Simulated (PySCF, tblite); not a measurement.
# CBr₃F: changes of charge, part 2 of 3

tblite 0.8.0 and PySCF 2.14.0. Atoms count from 0. The steps go on from the part before.

## 13. Single point (CBr₃F+ (doublet), FC(Br)(Br)[Br+]): wB97X-D3(BJ)/ma-def2-TZVP

Geometry: PBE0-D3(BJ)/def2-SVP.

Job settings and geometry (Å):

```
{"job": {"kind": "sp", "xc": "wB97X", "basis": "ma-def2-TZVP", "d3": "d3bj", "grid": 2}, "charge": 1, "multiplicity": 2}
F      0.017317    -0.083309     1.436522
C      0.008940    -0.006745     0.138401
Br    -1.258291     1.309628    -0.465238
Br    -0.476390    -1.696023    -0.645054
Br     1.743067     0.487606    -0.531915
```

The log of the run:

```text
final grid: 62040 points
cycle   1  E = -7859.8157541971  dE = -1.672e-02  |g| = 1.263e-01  |ddm| = 3.344e-01
cycle   2  E = -7859.8168500257  dE = -1.096e-03  |g| = 1.142e-01  |ddm| = 1.493e-01
cycle   3  E = -7859.8200017410  dE = -3.152e-03  |g| = 1.790e-02  |ddm| = 5.571e-02
cycle   4  E = -7859.8200941045  dE = -9.236e-05  |g| = 4.425e-03  |ddm| = 1.010e-02
cycle   5  E = -7859.8201062096  dE = -1.211e-05  |g| = 1.183e-03  |ddm| = 5.536e-03
cycle   6  E = -7859.8201077096  dE = -1.500e-06  |g| = 6.928e-04  |ddm| = 2.483e-03
cycle   7  E = -7859.8201080095  dE = -2.999e-07  |g| = 1.732e-04  |ddm| = 7.442e-04
cycle   8  E = -7859.8201080895  dE = -7.997e-08  |g| = 9.910e-05  |ddm| = 4.942e-04
cycle   9  E = -7859.8201081420  dE = -5.253e-08  |g| = 7.690e-05  |ddm| = 4.236e-04
cycle  10  E = -7859.8201081951  dE = -5.309e-08  |g| = 7.142e-05  |ddm| = 4.912e-04
cycle  11  E = -7859.8201082456  dE = -5.052e-08  |g| = 5.934e-05  |ddm| = 5.248e-04
cycle  12  E = -7859.8201083266  dE = -8.103e-08  |g| = 5.296e-05  |ddm| = 1.011e-03
cycle  13  E = -7859.8201083996  dE = -7.297e-08  |g| = 3.692e-05  |ddm| = 1.210e-03
cycle  14  E = -7859.8201084334  dE = -3.378e-08  |g| = 3.207e-05  |ddm| = 7.453e-04
cycle  15  E = -7859.8201084576  dE = -2.418e-08  |g| = 2.408e-05  |ddm| = 6.910e-04
cycle  16  E = -7859.8201084721  dE = -1.449e-08  |g| = 2.005e-05  |ddm| = 5.037e-04
cycle  17  E = -7859.8201084825  dE = -1.046e-08  |g| = 1.478e-05  |ddm| = 4.596e-04
cycle  18  E = -7859.8201084911  dE = -8.533e-09  |g| = 7.101e-06  |ddm| = 6.491e-04
converged SCF energy = -7859.8201084911
```

Wall time 79 s (1 thread of Arm Neoverse N1, shared host); peak memory 0.8 GiB.

## 14. Single point (CBr3F): wB97X-D3(BJ)/ma-def2-TZVP in N,N-dimethylformamide

Geometry: PBE0-D3(BJ)/def2-SVP.

Job settings and geometry (Å):

```
{"job": {"kind": "sp", "xc": "wB97X", "basis": "ma-def2-TZVP", "d3": "d3bj", "grid": 2, "solvent": "N,N-dimethylformamide"}, "charge": 0, "multiplicity": 1}
F      0.017368    -0.072309     1.420566
C      0.004644    -0.004136     0.097487
Br    -0.423354     1.810352    -0.421702
Br    -1.336891    -1.229692    -0.568460
Br     1.755705    -0.498815    -0.560841
```

The log of the run:

```text
final grid: 62040 points
cycle   1  E = -7860.2177804930  dE = -7.288e-05  |g| = 6.028e-03  |ddm| = 6.174e-02
cycle   2  E = -7860.2177847248  dE = -4.232e-06  |g| = 5.249e-03  |ddm| = 1.669e-02
cycle   3  E = -7860.2177907523  dE = -6.027e-06  |g| = 1.038e-03  |ddm| = 4.116e-03
cycle   4  E = -7860.2177911072  dE = -3.549e-07  |g| = 3.451e-04  |ddm| = 2.673e-03
cycle   5  E = -7860.2177911428  dE = -3.556e-08  |g| = 1.695e-04  |ddm| = 8.214e-04
cycle   6  E = -7860.2177911493  dE = -6.561e-09  |g| = 2.759e-05  |ddm| = 2.143e-04
converged SCF energy = -7860.2177911493
```

Wall time 22 s (1 thread of Arm Neoverse N1, shared host); peak memory 0.8 GiB.

## 15. Single point (CBr3F+ (doublet), FC(Br)(Br)[Br+]): wB97X-D3(BJ)/ma-def2-TZVP in N,N-dimethylformamide

Geometry: PBE0-D3(BJ)/def2-SVP.

Job settings and geometry (Å):

```
{"job": {"kind": "sp", "xc": "wB97X", "basis": "ma-def2-TZVP", "d3": "d3bj", "grid": 2, "solvent": "N,N-dimethylformamide"}, "charge": 1, "multiplicity": 2}
F      0.017317    -0.083309     1.436522
C      0.008940    -0.006745     0.138401
Br    -1.258291     1.309628    -0.465238
Br    -0.476390    -1.696023    -0.645054
Br     1.743067     0.487606    -0.531915
```

The log of the run:

```text
final grid: 62040 points
cycle   1  E = -7859.9046221380  dE = -2.738e-04  |g| = 1.291e-02  |ddm| = 9.061e-02
cycle   2  E = -7859.9046183097  dE =  3.828e-06  |g| = 1.445e-02  |ddm| = 2.518e-02
cycle   3  E = -7859.9046980194  dE = -7.971e-05  |g| = 1.155e-03  |ddm| = 7.818e-03
cycle   4  E = -7859.9046990838  dE = -1.064e-06  |g| = 5.455e-04  |ddm| = 3.202e-03
cycle   5  E = -7859.9046995172  dE = -4.334e-07  |g| = 2.577e-04  |ddm| = 1.631e-03
cycle   6  E = -7859.9046998315  dE = -3.143e-07  |g| = 2.379e-04  |ddm| = 8.932e-04
cycle   7  E = -7859.9047000905  dE = -2.590e-07  |g| = 2.319e-04  |ddm| = 7.083e-04
cycle   8  E = -7859.9047007734  dE = -6.829e-07  |g| = 2.281e-04  |ddm| = 1.889e-03
cycle   9  E = -7859.9047024495  dE = -1.676e-06  |g| = 2.233e-04  |ddm| = 4.712e-03
cycle  10  E = -7859.9047034919  dE = -1.042e-06  |g| = 2.203e-04  |ddm| = 2.959e-03
cycle  11  E = -7859.9047051809  dE = -1.689e-06  |g| = 2.242e-04  |ddm| = 4.783e-03
...
cycle  54  E = -7859.9047539118  dE = -3.660e-08  |g| = 3.656e-05  |ddm| = 8.739e-04
cycle  55  E = -7859.9047539357  dE = -2.387e-08  |g| = 3.534e-05  |ddm| = 6.186e-04
cycle  56  E = -7859.9047539619  dE = -2.621e-08  |g| = 3.477e-05  |ddm| = 5.314e-04
cycle  57  E = -7859.9047539888  dE = -2.686e-08  |g| = 3.268e-05  |ddm| = 6.504e-04
cycle  58  E = -7859.9047540596  dE = -7.084e-08  |g| = 3.548e-05  |ddm| = 1.420e-03
cycle  59  E = -7859.9047543248  dE = -2.652e-07  |g| = 2.900e-05  |ddm| = 6.143e-03
cycle  60  E = -7859.9047544956  dE = -1.708e-07  |g| = 2.238e-05  |ddm| = 5.068e-03
cycle  61  E = -7859.9047546828  dE = -1.872e-07  |g| = 1.291e-05  |ddm| = 9.370e-03
cycle  62  E = -7859.9047547077  dE = -2.491e-08  |g| = 6.135e-06  |ddm| = 3.260e-03
cycle  63  E = -7859.9047547119  dE = -4.195e-09  |g| = 3.983e-06  |ddm| = 1.702e-03
converged SCF energy = -7859.9047547119
```

Wall time 4.2 min (1 thread of Arm Neoverse N1, shared host); peak memory 0.8 GiB.

## 16. Changes of charge: wB97X-D3(BJ)/ma-def2-TZVP

This step combines the energies above: geometries from PBE0-D3(BJ)/def2-SVP, zero-point and thermal terms from PBE0-D3(BJ)/def2-SVP.

Job settings and geometry (Å):

```
{"job": {"kind": "rx", "dirs": [1], "geom": {"xc": "PBE0", "basis": "def2-SVP", "d3": "d3bj", "grid": 1}, "hess": 1, "level": {"xc": "wB97X", "basis": "ma-def2-TZVP", "d3": "d3bj", "solvents": ["N,N-dimethylformamide"]}}, "charge": 0, "multiplicity": 1}
F      0.017368    -0.072309     1.420566
C      0.004644    -0.004136     0.097487
Br    -0.423354     1.810352    -0.421702
Br    -1.336891    -1.229692    -0.568460
Br     1.755705    -0.498815    -0.560841
```

Output (the driver's rows laid out field by field):

```text
ionisation and electron attachment, wB97X-D3(BJ)/ma-def2-TZVP // PBE0-D3(BJ)/def2-SVP

row 1
  change                  oxidation
  charge                  1
  multiplicity            2
  vertical_ev             10.8441
  vertical_s2             0.757
  formula                 CBr3F
  smiles                  FC(Br)(Br)[Br+]
  kept                    yes
  pieces                  1
  point_group             C3v
  adiabatic_electronic_ev 10.767
  adiabatic_ev            10.7443
  free_energy_ev          10.7099
  s2                      0.757
  bonds_moved             0 1 1.325 1.3; 1 4 1.935 1.924; 1 3 1.935 1.924; 1 2 1.935 1.924
  spin_on                 2 Br 0.35; 3 Br 0.34; 4 Br 0.331
  charge_moved            2 Br 0.319; 3 Br 0.314; 4 Br 0.308
  vertical_back_ev        10.7196
  relaxation_parent_ev    0.0475
  relaxation_ion_ev       0.0771
  reorganisation_ev       0.1246
  solution                solvent N,N-dimethylformamide, absolute_potential_v 8.4611, solvation_parent_kj -5.25, solvation_ion_kj -222.24
```

Run time: 26 min. Hardware: 1 thread of Arm Neoverse N1, shared host; peak memory 0.8 GiB.

Energy taken up on oxidation, or given off on reduction (eV; adiabatic with zero-point energy):

```tsv
change	product	vertical	adiabatic	free energy	reorganisation	⟨S²⟩
oxidation (multiplicity 2)	FC(Br)(Br)[Br+]	10.84	10.74	10.71	0.12	0.76
```

On oxidation to multiplicity 2 charge changes most on Br2 (+0.32 e), Br3 (+0.31 e), Br4 (+0.31 e); the spin sits on Br2 (0.35), Br3 (0.34), Br4 (0.33); the bond F0–C1 goes from 1.325 to 1.300 Å; the absolute potential is 8.46 V in N,N-dimethylformamide.

## 17. Single point (CBr₃F): HSE06/cc-pVDZ

Geometry: PBE0-D3(BJ)/def2-SVP.

Job settings and geometry (Å):

```
{"job": {"kind": "sp", "xc": "HSE06", "basis": "cc-pVDZ", "grid": 2, "scf": {"conv": 1e-06}}, "charge": 0, "multiplicity": 1}
F      0.017368    -0.072309     1.420566
C      0.004644    -0.004136     0.097487
Br    -0.423354     1.810352    -0.421702
Br    -1.336891    -1.229692    -0.568460
Br     1.755705    -0.498815    -0.560841
```

The log of the run:

```text
final grid: 62040 points
cycle   1  E = -7859.1228663775  dE = -2.357e+00  |g| = 7.170e-01  |ddm| = 3.685e+00
cycle   2  E = -7858.7169159130  dE =  4.060e-01  |g| = 1.568e+00  |ddm| = 2.941e+00
cycle   3  E = -7859.2372291034  dE = -5.203e-01  |g| = 9.384e-02  |ddm| = 2.078e+00
cycle   4  E = -7859.2376951847  dE = -4.661e-04  |g| = 7.381e-02  |ddm| = 1.919e-01
cycle   5  E = -7859.2389303249  dE = -1.235e-03  |g| = 7.466e-03  |ddm| = 9.864e-02
cycle   6  E = -7859.2389441935  dE = -1.387e-05  |g| = 9.125e-04  |ddm| = 1.404e-02
cycle   7  E = -7859.2389444015  dE = -2.081e-07  |g| = 2.064e-04  |ddm| = 1.785e-03
converged SCF energy = -7859.2389444015
```

Wall time 16 s (1 thread of Arm Neoverse N1, shared host).

## 18. Single point (CBr₃F+ (doublet)): HSE06/cc-pVDZ

Geometry: PBE0-D3(BJ)/def2-SVP, that of another charge or spin state.

Job settings and geometry (Å):

```
{"job": {"kind": "sp", "xc": "HSE06", "basis": "cc-pVDZ", "grid": 2, "scf": {"conv": 1e-06}}, "charge": 1, "multiplicity": 2}
F      0.017368    -0.072309     1.420566
C      0.004644    -0.004136     0.097487
Br    -0.423354     1.810352    -0.421702
Br    -1.336891    -1.229692    -0.568460
Br     1.755705    -0.498815    -0.560841
```

The log of the run:

```text
final grid: 62040 points
cycle   1  E = -7858.7197337860  dE = -1.954e+00  |g| = 5.503e-01  |ddm| = 2.730e+00
cycle   2  E = -7858.2586060576  dE =  4.611e-01  |g| = 1.208e+00  |ddm| = 2.314e+00
cycle   3  E = -7858.8605942250  dE = -6.020e-01  |g| = 5.838e-02  |ddm| = 1.586e+00
cycle   4  E = -7858.8609388398  dE = -3.446e-04  |g| = 4.931e-02  |ddm| = 2.197e-01
cycle   5  E = -7858.8620512852  dE = -1.112e-03  |g| = 1.075e-02  |ddm| = 7.785e-02
cycle   6  E = -7858.8620916313  dE = -4.035e-05  |g| = 5.820e-04  |ddm| = 1.766e-02
cycle   7  E = -7858.8620918196  dE = -1.882e-07  |g| = 4.013e-04  |ddm| = 2.133e-03
converged SCF energy = -7858.8620918196
```

Run time: 22 s. Hardware: 1 thread of Arm Neoverse N1, shared host.

## 19. Single point (CBr3F): HSE06/cc-pVDZ

Geometry: PBE0-D3(BJ)/def2-SVP, that of another charge or spin state.

Job settings and geometry (Å):

```
{"job": {"kind": "sp", "xc": "HSE06", "basis": "cc-pVDZ", "grid": 2, "scf": {"conv": 1e-06}}, "charge": 0, "multiplicity": 1}
F      0.017317    -0.083309     1.436522
C      0.008940    -0.006745     0.138401
Br    -1.258291     1.309628    -0.465238
Br    -0.476390    -1.696023    -0.645054
Br     1.743067     0.487606    -0.531915
```

The log of the run:

```text
final grid: 62040 points
cycle   1  E = -7859.1261672164  dE = -2.288e+00  |g| = 6.986e-01  |ddm| = 3.734e+00
cycle   2  E = -7858.7565125779  dE =  3.697e-01  |g| = 1.497e+00  |ddm| = 2.856e+00
cycle   3  E = -7859.2344233608  dE = -4.779e-01  |g| = 9.481e-02  |ddm| = 2.013e+00
cycle   4  E = -7859.2351085363  dE = -6.852e-04  |g| = 6.936e-02  |ddm| = 1.887e-01
cycle   5  E = -7859.2361739582  dE = -1.065e-03  |g| = 7.630e-03  |ddm| = 9.252e-02
cycle   6  E = -7859.2361884710  dE = -1.451e-05  |g| = 9.599e-04  |ddm| = 1.458e-02
cycle   7  E = -7859.2361886726  dE = -2.016e-07  |g| = 2.042e-04  |ddm| = 1.905e-03
converged SCF energy = -7859.2361886726
```

Wall time 16 s (1 thread of Arm Neoverse N1, shared host).

## 20. Single point (CBr3F+ (doublet), FC(Br)(Br)[Br+]): HSE06/cc-pVDZ

Geometry: PBE0-D3(BJ)/def2-SVP.

Job settings and geometry (Å):

```
{"job": {"kind": "sp", "xc": "HSE06", "basis": "cc-pVDZ", "grid": 2, "scf": {"conv": 1e-06}}, "charge": 1, "multiplicity": 2}
F      0.017317    -0.083309     1.436522
C      0.008940    -0.006745     0.138401
Br    -1.258291     1.309628    -0.465238
Br    -0.476390    -1.696023    -0.645054
Br     1.743067     0.487606    -0.531915
```

The log of the run:

```text
final grid: 62040 points
cycle   1  E = -7858.7279104434  dE = -1.889e+00  |g| = 5.373e-01  |ddm| = 2.762e+00
cycle   2  E = -7858.3132178995  dE =  4.147e-01  |g| = 1.149e+00  |ddm| = 2.241e+00
cycle   3  E = -7858.8614415882  dE = -5.482e-01  |g| = 5.958e-02  |ddm| = 1.531e+00
cycle   4  E = -7858.8618507570  dE = -4.092e-04  |g| = 5.003e-02  |ddm| = 2.182e-01
cycle   5  E = -7858.8629804434  dE = -1.130e-03  |g| = 1.016e-02  |ddm| = 7.802e-02
cycle   6  E = -7858.8630068102  dE = -2.637e-05  |g| = 3.895e-03  |ddm| = 2.609e-02
cycle   7  E = -7858.8630174484  dE = -1.064e-05  |g| = 1.480e-03  |ddm| = 1.587e-02
cycle   8  E = -7858.8630192714  dE = -1.823e-06  |g| = 2.159e-04  |ddm| = 4.729e-03
cycle   9  E = -7858.8630193081  dE = -3.668e-08  |g| = 6.796e-05  |ddm| = 5.730e-04
converged SCF energy = -7858.8630193081
```

It took 27 s on 1 thread of Arm Neoverse N1, shared host.

## 21. Single point (CBr3F): HSE06/cc-pVDZ in tetrahydrofuran

Geometry: PBE0-D3(BJ)/def2-SVP.

Job settings and geometry (Å):

```
{"job": {"kind": "sp", "xc": "HSE06", "basis": "cc-pVDZ", "grid": 2, "solvent": "tetrahydrofuran", "scf": {"conv": 1e-06}}, "charge": 0, "multiplicity": 1}
F      0.017368    -0.072309     1.420566
C      0.004644    -0.004136     0.097487
Br    -0.423354     1.810352    -0.421702
Br    -1.336891    -1.229692    -0.568460
Br     1.755705    -0.498815    -0.560841
```

The log of the run:

```text
final grid: 62040 points
cycle   1  E = -7859.1237970749  dE = -2.358e+00  |g| = 7.134e-01  |ddm| = 3.682e+00
cycle   2  E = -7858.7466247243  dE =  3.772e-01  |g| = 1.523e+00  |ddm| = 2.928e+00
cycle   3  E = -7859.2396852452  dE = -4.931e-01  |g| = 7.122e-02  |ddm| = 2.057e+00
cycle   4  E = -7859.2396935519  dE = -8.307e-06  |g| = 6.282e-02  |ddm| = 1.523e-01
cycle   5  E = -7859.2405697969  dE = -8.762e-04  |g| = 5.065e-03  |ddm| = 8.467e-02
cycle   6  E = -7859.2405758430  dE = -6.046e-06  |g| = 6.993e-04  |ddm| = 1.012e-02
cycle   7  E = -7859.2405759690  dE = -1.260e-07  |g| = 1.188e-04  |ddm| = 1.529e-03
converged SCF energy = -7859.2405759690
```

Run time: 9.8 s. Hardware: 1 thread of Arm Neoverse N1, shared host.

## 22. Single point (CBr3F+ (doublet), FC(Br)(Br)[Br+]): HSE06/cc-pVDZ in tetrahydrofuran

Geometry: PBE0-D3(BJ)/def2-SVP.

Job settings and geometry (Å):

```
{"job": {"kind": "sp", "xc": "HSE06", "basis": "cc-pVDZ", "grid": 2, "solvent": "tetrahydrofuran", "scf": {"conv": 1e-06}}, "charge": 1, "multiplicity": 2}
F      0.017317    -0.083309     1.436522
C      0.008940    -0.006745     0.138401
Br    -1.258291     1.309628    -0.465238
Br    -0.476390    -1.696023    -0.645054
Br     1.743067     0.487606    -0.531915
```

The log of the run:

```text
final grid: 62040 points
cycle   1  E = -7858.8081053174  dE = -1.969e+00  |g| = 5.239e-01  |ddm| = 2.760e+00
cycle   2  E = -7858.4440304950  dE =  3.641e-01  |g| = 1.088e+00  |ddm| = 2.185e+00
cycle   3  E = -7858.9369121873  dE = -4.929e-01  |g| = 4.981e-02  |ddm| = 1.477e+00
cycle   4  E = -7858.9374259059  dE = -5.137e-04  |g| = 3.593e-02  |ddm| = 1.959e-01
cycle   5  E = -7858.9379890325  dE = -5.631e-04  |g| = 9.868e-03  |ddm| = 6.195e-02
cycle   6  E = -7858.9380220867  dE = -3.305e-05  |g| = 6.436e-04  |ddm| = 1.519e-02
cycle   7  E = -7858.9380221299  dE = -4.322e-08  |g| = 6.413e-04  |ddm| = 3.319e-03
converged SCF energy = -7858.9380221299
```

Wall time 16 s (1 thread of Arm Neoverse N1, shared host).

## 23. Changes of charge: HSE06/cc-pVDZ

This step combines the energies above: geometries from PBE0-D3(BJ)/def2-SVP, zero-point and thermal terms from PBE0-D3(BJ)/def2-SVP.

Job settings and geometry (Å):

```
{"job": {"kind": "rx", "dirs": [1], "geom": {"xc": "PBE0", "basis": "def2-SVP", "d3": "d3bj", "grid": 1}, "hess": 1, "level": {"xc": "HSE06", "basis": "cc-pVDZ", "scf": {"conv": 1e-06}, "solvents": ["tetrahydrofuran"]}}, "charge": 0, "multiplicity": 1}
F      0.017368    -0.072309     1.420566
C      0.004644    -0.004136     0.097487
Br    -0.423354     1.810352    -0.421702
Br    -1.336891    -1.229692    -0.568460
Br     1.755705    -0.498815    -0.560841
```

Output (the driver's rows laid out field by field):

```text
ionisation and electron attachment, HSE06/cc-pVDZ // PBE0-D3(BJ)/def2-SVP

row 1
  change                  oxidation
  charge                  1
  multiplicity            2
  vertical_ev             10.2547
  vertical_s2             0.753
  formula                 CBr3F
  smiles                  FC(Br)(Br)[Br+]
  kept                    yes
  pieces                  1
  point_group             C3v
  adiabatic_electronic_ev 10.2294
  adiabatic_ev            10.2067
  free_energy_ev          10.1724
  s2                      0.753
  bonds_moved             0 1 1.325 1.3; 1 4 1.935 1.924; 1 3 1.935 1.924; 1 2 1.935 1.924
  spin_on                 2 Br 0.345; 3 Br 0.343; 4 Br 0.34
  charge_moved            2 Br 0.318; 3 Br 0.316; 4 Br 0.315
  vertical_back_ev        10.1545
  relaxation_parent_ev    0.075
  relaxation_ion_ev       0.0252
  reorganisation_ev       0.1002
  solution                solvent tetrahydrofuran, absolute_potential_v 8.1758, solvation_parent_kj -4.28, solvation_ion_kj -196.92
```

Wall time 1.8 min (1 thread of Arm Neoverse N1, shared host).

Energy taken up on oxidation, or given off on reduction (eV; adiabatic with zero-point energy):

```tsv
change	product	vertical	adiabatic	free energy	reorganisation	⟨S²⟩
oxidation (multiplicity 2)	FC(Br)(Br)[Br+]	10.25	10.21	10.17	0.10	0.75
```

On oxidation to multiplicity 2 charge changes most on Br2 (+0.32 e), Br3 (+0.32 e), Br4 (+0.32 e); the spin sits on Br2 (0.34), Br3 (0.34), Br4 (0.34); the bond F0–C1 goes from 1.325 to 1.300 Å; the absolute potential is 8.18 V in tetrahydrofuran.

## 24. Single point (CBr3F): HSE06/ma-def2-SVP

Geometry: PBE0-D3(BJ)/def2-SVP.

Job settings and geometry (Å):

```
{"job": {"kind": "sp", "xc": "HSE06", "basis": "ma-def2-SVP", "grid": 2}, "charge": 0, "multiplicity": 1}
F      0.017368    -0.072309     1.420566
C      0.004644    -0.004136     0.097487
Br    -0.423354     1.810352    -0.421702
Br    -1.336891    -1.229692    -0.568460
Br     1.755705    -0.498815    -0.560841
```

The log of the run:

```text
coarse grid: 32480 points
cycle   1  E = -7858.1811291916  dE = -2.497e+00  |g| = 6.841e-01  |ddm| = 2.860e+00
cycle   2  E = -7857.8302539452  dE =  3.509e-01  |g| = 1.442e+00  |ddm| = 1.848e+00
cycle   3  E = -7858.2830108753  dE = -4.528e-01  |g| = 1.180e-01  |ddm| = 1.349e+00
cycle   4  E = -7858.2841954162  dE = -1.185e-03  |g| = 6.624e-02  |ddm| = 1.663e-01
cycle   5  E = -7858.2851163798  dE = -9.210e-04  |g| = 1.670e-02  |ddm| = 7.372e-02
cycle   6  E = -7858.2851599435  dE = -4.356e-05  |g| = 9.701e-04  |ddm| = 1.802e-02
cycle   7  E = -7858.2851601947  dE = -2.512e-07  |g| = 2.999e-04  |ddm| = 3.580e-03
final grid: 62040 points
cycle   8  E = -7858.2851003771  dE = -3.299e-08  |g| = 5.909e-04  |ddm| = 1.931e-03
cycle   9  E = -7858.2850999602  dE =  4.169e-07  |g| = 1.187e-03  |ddm| = 2.289e-03
cycle  10  E = -7858.2851004000  dE = -4.399e-07  |g| = 9.524e-05  |ddm| = 1.328e-03
cycle  11  E = -7858.2851004025  dE = -2.523e-09  |g| = 4.115e-06  |ddm| = 2.717e-04
converged SCF energy = -7858.2851004025
```

Run time: 24 s. Hardware: 1 thread of Arm Neoverse N1, shared host.

## 25. Single point (CBr3F+ (doublet)): HSE06/ma-def2-SVP

Geometry: PBE0-D3(BJ)/def2-SVP, that of another charge or spin state.

Job settings and geometry (Å):

```
{"job": {"kind": "sp", "xc": "HSE06", "basis": "ma-def2-SVP", "grid": 2}, "charge": 1, "multiplicity": 2}
F      0.017368    -0.072309     1.420566
C      0.004644    -0.004136     0.097487
Br    -0.423354     1.810352    -0.421702
Br    -1.336891    -1.229692    -0.568460
Br     1.755705    -0.498815    -0.560841
```

The log of the run:

```text
final grid: 62040 points
cycle   1  E = -7857.9034563318  dE = -7.567e-10  |g| = 3.296e-05  |ddm| = 1.612e-04
converged SCF energy = -7857.9034563318
```

It took 2 min on 1 thread of Arm Neoverse N1, shared host.

## 26. Single point (CBr3F): HSE06/ma-def2-SVP

Geometry: PBE0-D3(BJ)/def2-SVP, that of another charge or spin state.

Job settings and geometry (Å):

```
{"job": {"kind": "sp", "xc": "HSE06", "basis": "ma-def2-SVP", "grid": 2}, "charge": 0, "multiplicity": 1}
F      0.017317    -0.083309     1.436522
C      0.008940    -0.006745     0.138401
Br    -1.258291     1.309628    -0.465238
Br    -0.476390    -1.696023    -0.645054
Br     1.743067     0.487606    -0.531915
```

The log of the run:

```text
coarse grid: 32480 points
cycle   1  E = -7858.1837282384  dE = -2.427e+00  |g| = 6.688e-01  |ddm| = 2.960e+00
cycle   2  E = -7857.8620462628  dE =  3.217e-01  |g| = 1.381e+00  |ddm| = 1.837e+00
cycle   3  E = -7858.2805338061  dE = -4.185e-01  |g| = 1.180e-01  |ddm| = 1.340e+00
cycle   4  E = -7858.2818677722  dE = -1.334e-03  |g| = 6.316e-02  |ddm| = 1.673e-01
cycle   5  E = -7858.2826881126  dE = -8.203e-04  |g| = 1.577e-02  |ddm| = 6.973e-02
cycle   6  E = -7858.2827268141  dE = -3.870e-05  |g| = 9.964e-04  |ddm| = 1.827e-02
cycle   7  E = -7858.2827271113  dE = -2.971e-07  |g| = 3.037e-04  |ddm| = 3.964e-03
final grid: 62040 points
cycle   8  E = -7858.2826873677  dE =  2.652e-08  |g| = 5.770e-04  |ddm| = 2.199e-03
cycle   9  E = -7858.2826871384  dE =  2.293e-07  |g| = 1.111e-03  |ddm| = 2.338e-03
cycle  10  E = -7858.2826874537  dE = -3.153e-07  |g| = 1.092e-04  |ddm| = 1.307e-03
cycle  11  E = -7858.2826874570  dE = -3.338e-09  |g| = 4.816e-06  |ddm| = 3.002e-04
converged SCF energy = -7858.2826874570
```

Wall time 25 s (1 thread of Arm Neoverse N1, shared host).

(Part 2 of 3 ends here.)
